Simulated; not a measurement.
This session for a single point in a Gaussian basis of C2H5AsS, SMILES C[As]1CS1 with the DFT code, driven from Python holds a mistake.

The cells in order, each with its output:

**Cell 1**
```python
import dft
import numpy as np
```

**Cell 2**
```python
config = {
    "basis": "cc-pVDZ",
    "functional": "hf",
}
```

**Cell 3**
```python
GEOMETRY = """
C    -1.39252    1.65708    1.31032
As    2.11098    0.81427    0.93540
C     1.46282   -1.58262   -1.77462
S     1.39951   -3.47554    1.01534
H    -2.53976    0.20579    2.23117
H    -1.62628    3.52750    2.42165
H    -2.28087    2.09700   -0.58978
H    -0.21354   -1.33073   -2.79279
H     3.24688   -2.00006   -2.78882
"""
```

**Cell 4**
```python
mol = dft.Crystal.molecule()
for line in GEOMETRY.strip().splitlines():
    symbol, *xyz = line.split()
    mol = mol.atom(symbol, [float(v) for v in xyz])
```

**Cell 5**
```python
calc = mol.calculation().basis(gaussian=config["basis"]).functional(config["functional"]).forces()
print(calc.to_yaml())
res = calc.run(threads=1)
r = res.report
```
Output:
```text
crystal:
  periodic: [false, false, false]
  atoms:
    - { symbol: C, position_ang: [-1.39252, 1.65708, 1.31032] }
    - { symbol: As, position_ang: [2.11098, 0.81427, 0.9354] }
    - { symbol: C, position_ang: [1.46282, -1.58262, -1.77462] }
    - { symbol: S, position_ang: [1.39951, -3.47554, 1.01534] }
    - { symbol: H, position_ang: [-2.53976, 0.20579, 2.23117] }
    - { symbol: H, position_ang: [-1.62628, 3.5275, 2.42165] }
    - { symbol: H, position_ang: [-2.28087, 2.097, -0.58978] }
    - { symbol: H, position_ang: [-0.21354, -1.33073, -2.79279] }
    - { symbol: H, position_ang: [3.24688, -2.00006, -2.78882] }
basis:
  gaussian:
    orbitals: cc-pVDZ
hamiltonian:
  xc: hf
output:
  forces: true
```

**Cell 6**
```python
r["converged"], r["free_energy_ev"]
```
Output:
```text
(True, -73717.37865744012)
```

**Cell 7**
```python
r["n_occupied"], r["n_virtual"]
```
Output:
```text
([33, 33], [65, 65])
```

**Cell 8**
```python
r["published_state_doubts"]
```
Output:
```text
[]
```

**Cell 9**
```python
for key in ("converged", "free_energy_ev", "reference_energy_ev", "n_frozen", "n_occupied", "n_virtual"):
    print(f"{key:22s} {r[key]}")
```
Output:
```text
converged              True
free_energy_ev         -73717.37865744012
reference_energy_ev    -73717.37865744012
n_frozen               0
n_occupied             [33, 33]
n_virtual              [65, 65]
```

**Cell 10**
```python
field = r["mean_field"]
print("<S^2> =", round(abs(field["state"]["spin_squared"]), 4), " all-electron relativity setting:", field["relativity"])
print("passes:", field["passes"])
if "symmetry" in field:
    print("occupied orbitals by irrep:", field["symmetry"]["occupied"])

symbols = [site.symbol for site in mol.cartesian_sites]
forces = np.array(r["forces_ev_ang"])
print("largest force", round(float(np.linalg.norm(forces, axis=1).max()), 4), "eV/A, rms", round(float(np.sqrt((forces ** 2).mean())), 4))
```
Output:
```text
<S^2> = 0.0  all-electron relativity setting: none
passes: {'evaluations': 657, 'products': 563}
occupied orbitals by irrep: [{'A': 33}, {'A': 33}]
largest force 4.3218 eV/A, rms 1.7901
```

**Cell 11**
```python
charges = r["charge_distribution"]
print("dipole moment", round(4.803205 * float(np.linalg.norm(charges["dipole_moment_e_ang"])), 3), "D")
print("Mulliken:", [(s, round(q, 3)) for s, q in zip(symbols, charges["mulliken_charges_e"])])
```
Output:
```text
dipole moment 6.001 D
Mulliken: [('C', -0.104), ('As', 0.327), ('C', -0.032), ('S', -0.023), ('H', -0.047), ('H', -0.094), ('H', -0.089), ('H', 0.066), ('H', -0.004)]
```

The session ran to its end, but the result can't be trusted. Why?

The fault: lengths in bohr are read as angstrom. Mended:

```diff
--- before
+++ after
@@
 GEOMETRY = """
-C    -1.39252    1.65708    1.31032
-As    2.11098    0.81427    0.93540
-C     1.46282   -1.58262   -1.77462
-S     1.39951   -3.47554    1.01534
-H    -2.53976    0.20579    2.23117
-H    -1.62628    3.52750    2.42165
-H    -2.28087    2.09700   -0.58978
-H    -0.21354   -1.33073   -2.79279
-H     3.24688   -2.00006   -2.78882
+C    -0.73690    0.87690    0.69340
+As    1.11710    0.43090    0.49500
+C     0.77410   -0.83750   -0.93910
+S     0.74060   -1.83920    0.53730
+H    -1.34400    0.10890    1.18070
+H    -0.86060    1.86670    1.28150
+H    -1.20700    1.10970   -0.31210
+H    -0.11300   -0.70420   -1.47790
+H     1.71820   -1.05840   -1.47580
 """
```

The cells in order, each with its output:

(earlier cells as before)

In [3]:
```python
GEOMETRY = """
C    -0.73690    0.87690    0.69340
As    1.11710    0.43090    0.49500
C     0.77410   -0.83750   -0.93910
S     0.74060   -1.83920    0.53730
H    -1.34400    0.10890    1.18070
H    -0.86060    1.86670    1.28150
H    -1.20700    1.10970   -0.31210
H    -0.11300   -0.70420   -1.47790
H     1.71820   -1.05840   -1.47580
"""
```

In [4]:
```python
mol = dft.Crystal.molecule()
for line in GEOMETRY.strip().splitlines():
    symbol, *xyz = line.split()
    mol = mol.atom(symbol, [float(v) for v in xyz])
```

In [5]:
```python
calc = mol.calculation().basis(gaussian=config["basis"]).functional(config["functional"]).forces()
print(calc.to_yaml())
res = calc.run(threads=1)
r = res.report
```
```text
crystal:
  periodic: [false, false, false]
  atoms:
    - { symbol: C, position_ang: [-0.7369, 0.8769, 0.6934] }
    - { symbol: As, position_ang: [1.1171, 0.4309, 0.495] }
    - { symbol: C, position_ang: [0.7741, -0.8375, -0.9391] }
    - { symbol: S, position_ang: [0.7406, -1.8392, 0.5373] }
    - { symbol: H, position_ang: [-1.344, 0.1089, 1.1807] }
    - { symbol: H, position_ang: [-0.8606, 1.8667, 1.2815] }
    - { symbol: H, position_ang: [-1.207, 1.1097, -0.3121] }
    - { symbol: H, position_ang: [-0.113, -0.7042, -1.4779] }
    - { symbol: H, position_ang: [1.7182, -1.0584, -1.4758] }
basis:
  gaussian:
    orbitals: cc-pVDZ
hamiltonian:
  xc: hf
output:
  forces: true
```

In [6]:
```python
r["converged"], r["free_energy_ev"]
```
Out [6]:
```text
(True, -73751.6915089135)
```

In [7]:
```python
r["n_occupied"], r["n_virtual"]
```
Out [7]:
```text
([33, 33], [65, 65])
```

In [8]:
```python
r["published_state_doubts"]
```
Out [8]:
```text
[]
```

In [9]:
```python
for key in ("converged", "free_energy_ev", "reference_energy_ev", "n_frozen", "n_occupied", "n_virtual"):
    print(f"{key:22s} {r[key]}")
```
```text
converged              True
free_energy_ev         -73751.6915089135
reference_energy_ev    -73751.6915089135
n_frozen               0
n_occupied             [33, 33]
n_virtual              [65, 65]
```

In [10]:
```python
field = r["mean_field"]
print("<S^2> =", round(abs(field["state"]["spin_squared"]), 4), " all-electron relativity setting:", field["relativity"])
print("passes:", field["passes"])
if "symmetry" in field:
    print("occupied orbitals by irrep:", field["symmetry"]["occupied"])

symbols = [site.symbol for site in mol.cartesian_sites]
forces = np.array(r["forces_ev_ang"])
print("largest force", round(float(np.linalg.norm(forces, axis=1).max()), 4), "eV/A, rms", round(float(np.sqrt((forces ** 2).mean())), 4))
```
```text
<S^2> = 0.0  all-electron relativity setting: none
passes: {'evaluations': 10, 'products': 26}
occupied orbitals by irrep: [{'A': 33}, {'A': 33}]
largest force 3.7338 eV/A, rms 1.1343
```

In [11]:
```python
charges = r["charge_distribution"]
print("dipole moment", round(4.803205 * float(np.linalg.norm(charges["dipole_moment_e_ang"])), 3), "D")
print("Mulliken:", [(s, round(q, 3)) for s, q in zip(symbols, charges["mulliken_charges_e"])])
```
```text
dipole moment 2.527 D
Mulliken: [('C', -0.311), ('As', 0.352), ('C', -0.232), ('S', -0.22), ('H', 0.097), ('H', 0.066), ('H', 0.066), ('H', 0.078), ('H', 0.103)]
```

Reading the output:
- Total energies depend on the basis set; only differences at equal settings carry meaning.
- The geometry is a force-field or estimated start, not a minimum of this method, and the basis set is short of its limit.
- Run time: 3.6 s on 1 thread of Arm Neoverse V1 (shared host), peak memory 0.27 GiB.

(Lines on the test bed's own set-up are left out of the output.)
